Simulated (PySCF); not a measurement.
# BeH2 (SMILES [H][Be][H]): NEVPT2(6,6)/def2-SVP

Aim: the vertical ionisation energy of BeH2 at NEVPT2(6,6)/def2-SVP, from 2 runs. The job is set up through a Python script.

The calculation is run with PySCF 2.14.0.

7 further runs of the same task are left out: 7 set aside as unsound or not needed.

## Step 1: The system as given

The species is BeH2 (3 atoms), meant as a singlet with charge 0. As SMILES, `[H][Be][H]`. The shape comes from GFN2-xTB, which is rough for such elements, and wasn't checked as a minimum.

Bond lengths: Be1–H2 1.279 Å, Be1–H3 1.279 Å. Angles: H2–Be1–H3 179.9°.

## Step 2: The energy at NEVPT2(6,6)/def2-SVP

The input, input.py:

```python
import numpy
from pyscf import gto, scf, mp, mcscf, mrpt

mol = gto.M(
    atom=[
    ('Be', (-0.000840, -0.000480, -0.000030)),
    ('H', (-0.018180, -0.022770, 1.279120)),
    ('H', (0.019030, 0.023250, -1.279100)),
],
    max_memory=1860,
    basis='def2-svp',
    verbose=3,
    charge=0,
)

mf = scf.RHF(mol)
mf.conv_tol = 1e-10
mf.kernel()
if not mf.converged:
    mf = mf.newton().run(mf.mo_coeff, mf.mo_occ)

pt = mp.MP2(scf.addons.convert_to_uhf(mf)).run()
noons, natorbs = mcscf.addons.make_natural_orbitals(pt)
print('natural occupations', numpy.round(noons[:40], 4))
cas = mcscf.CASSCF(mf, 6, 6)
cas.fix_spin_(ss=0.0)
cas.natorb = True
cas.kernel(natorbs)
e_pt2 = mrpt.NEVPT(cas).kernel()
energy = cas.e_tot + e_pt2
print('E(%s) = %.9f' % ('NEVPT2', energy))
```

On the command line:

```sh
$ OMP_NUM_THREADS=1 python input.py
```

The log of the run:

```text
converged SCF energy = -15.7515355385793
E(UMP2) = -15.7961406618812  E_corr = -0.0446051233018346
E(SCS-UMP2) = -15.8043441617341  E_corr = -0.052808623154798
natural occupations [1.9999e+00 1.9826e+00 1.9817e+00 9.3000e-03 5.1000e-03 4.2000e-03
 4.1000e-03 4.1000e-03 3.8000e-03 1.8000e-03 1.8000e-03 6.0000e-04
 6.0000e-04 3.0000e-04 2.0000e-04 1.0000e-04 0.0000e+00 0.0000e+00
 0.0000e+00]
CASSCF energy = -15.7787603122047
CASCI E = -15.7787603122047  E(CI) = -19.2943300698739  S^2 = 0.0000000
Sr    (-1)',   E = -0.00512601873490
Si    (+1)',   E = -0.00000000000000
Sijrs (0)  ,   E = 0.00000000000000
Sijr  (+1) ,   E = -0.00000000000000
Srsi  (-1) ,   E = -0.00000000000000
Srs   (-2) ,   E = -0.01477337996195
Sij   (+2) ,   E = 0.00000000000000
Sir   (0)' ,   E = -0.00000000000000
Nevpt2 Energy = -0.019899398696850
E(NEVPT2) = -15.798659711
```

It took 1.4 s on 1 thread of Arm Neoverse V1, shared host; peak memory 0.12 GiB.

## Step 3: The doublet cation

The input, calc.py:

```python
import numpy
from pyscf import gto, scf, mp, mcscf, mrpt

mol = gto.Mole()
mol.atom = '''
Be    -0.000840    -0.000480    -0.000030
H     -0.018180    -0.022770     1.279120
H      0.019030     0.023250    -1.279100
'''
mol.verbose = 3
mol.max_memory = 1860
mol.spin = 1
mol.charge = 1
mol.basis = 'def2-svp'
mol.build()

myscf = mol.ROHF()
myscf.conv_tol = 1e-10
myscf.kernel()
if not myscf.converged:
    myscf = myscf.newton().run(myscf.mo_coeff, myscf.mo_occ)

pt = mp.MP2(scf.addons.convert_to_uhf(myscf)).run()
noons, natorbs = mcscf.addons.make_natural_orbitals(pt)
print('natural occupations', numpy.round(noons[:40], 4))
cas = mcscf.CASSCF(myscf, 6, 5)
cas.fix_spin_(ss=0.75)
cas.natorb = True
cas.kernel(natorbs)
e_pt2 = mrpt.NEVPT(cas).kernel()
e_final = cas.e_tot + e_pt2
print(f'total energy: {e_final:.8f} hartree')
```

On the command line:

```sh
$ OMP_NUM_THREADS=1 python calc.py
```

The log of the run:

```text
converged SCF energy = -15.3133849537993
E(UMP2) = -15.3474539383703  E_corr = -0.0340689845709768
E(SCS-UMP2) = -15.353864015831  E_corr = -0.0404790620317683
natural occupations [1.9998e+00 1.9756e+00 9.9750e-01 1.1300e-02 3.4000e-03 3.4000e-03
 3.1000e-03 1.7000e-03 1.3000e-03 9.0000e-04 9.0000e-04 3.0000e-04
 3.0000e-04 1.0000e-04 1.0000e-04 1.0000e-04 0.0000e+00 0.0000e+00
 0.0000e+00]
CASSCF energy = -15.3502661958129
CASCI E = -15.3502661958129  E(CI) = -18.8658359534821  S^2 = 0.7500000
Sr    (-1)',   E = -0.00718556899649
Si    (+1)',   E = -0.00000000000000
Sijrs (0)  ,   E = 0.00000000000000
Sijr  (+1) ,   E = -0.00000000000000
Srsi  (-1) ,   E = -0.00000000000000
Srs   (-2) ,   E = -0.00537184469991
Sij   (+2) ,   E = 0.00000000000000
Sir   (0)' ,   E = -0.00000000000000
Nevpt2 Energy = -0.012557413696397
total energy: -15.36282361 hartree
```

It took 1.2 s on 1 thread of Arm Neoverse V1, shared host; peak memory 0.12 GiB.

## Step 4: Outcome

Level: NEVPT2(6,6)/def2-SVP.

| quantity | value |
| --- | --- |
| singlet BeH2: total energy | -15.79866 Eh |
| singlet BeH2: dipole moment (Hartree–Fock density) | 0.01 D |
| singlet BeH2: HOMO energy (Hartree–Fock orbitals) | -12.41 eV |
| singlet BeH2: LUMO energy (Hartree–Fock orbitals) | 1.91 eV |
| singlet BeH2: HOMO–LUMO gap (Hartree–Fock orbitals) | 14.32 eV |
| doublet cation: total energy | -15.36282 Eh |
| vertical ionisation energy (to the doublet cation) | 11.860 eV |

Removing an electron at fixed nuclei costs 11.86 eV (1144 kJ/mol). Mulliken charges (singlet BeH2) of the mean-field density run from -0.16 on H2 to +0.31 on Be1. Mulliken charges (doublet cation) of the mean-field density run from +0.14 on H2 to +0.73 on Be1.
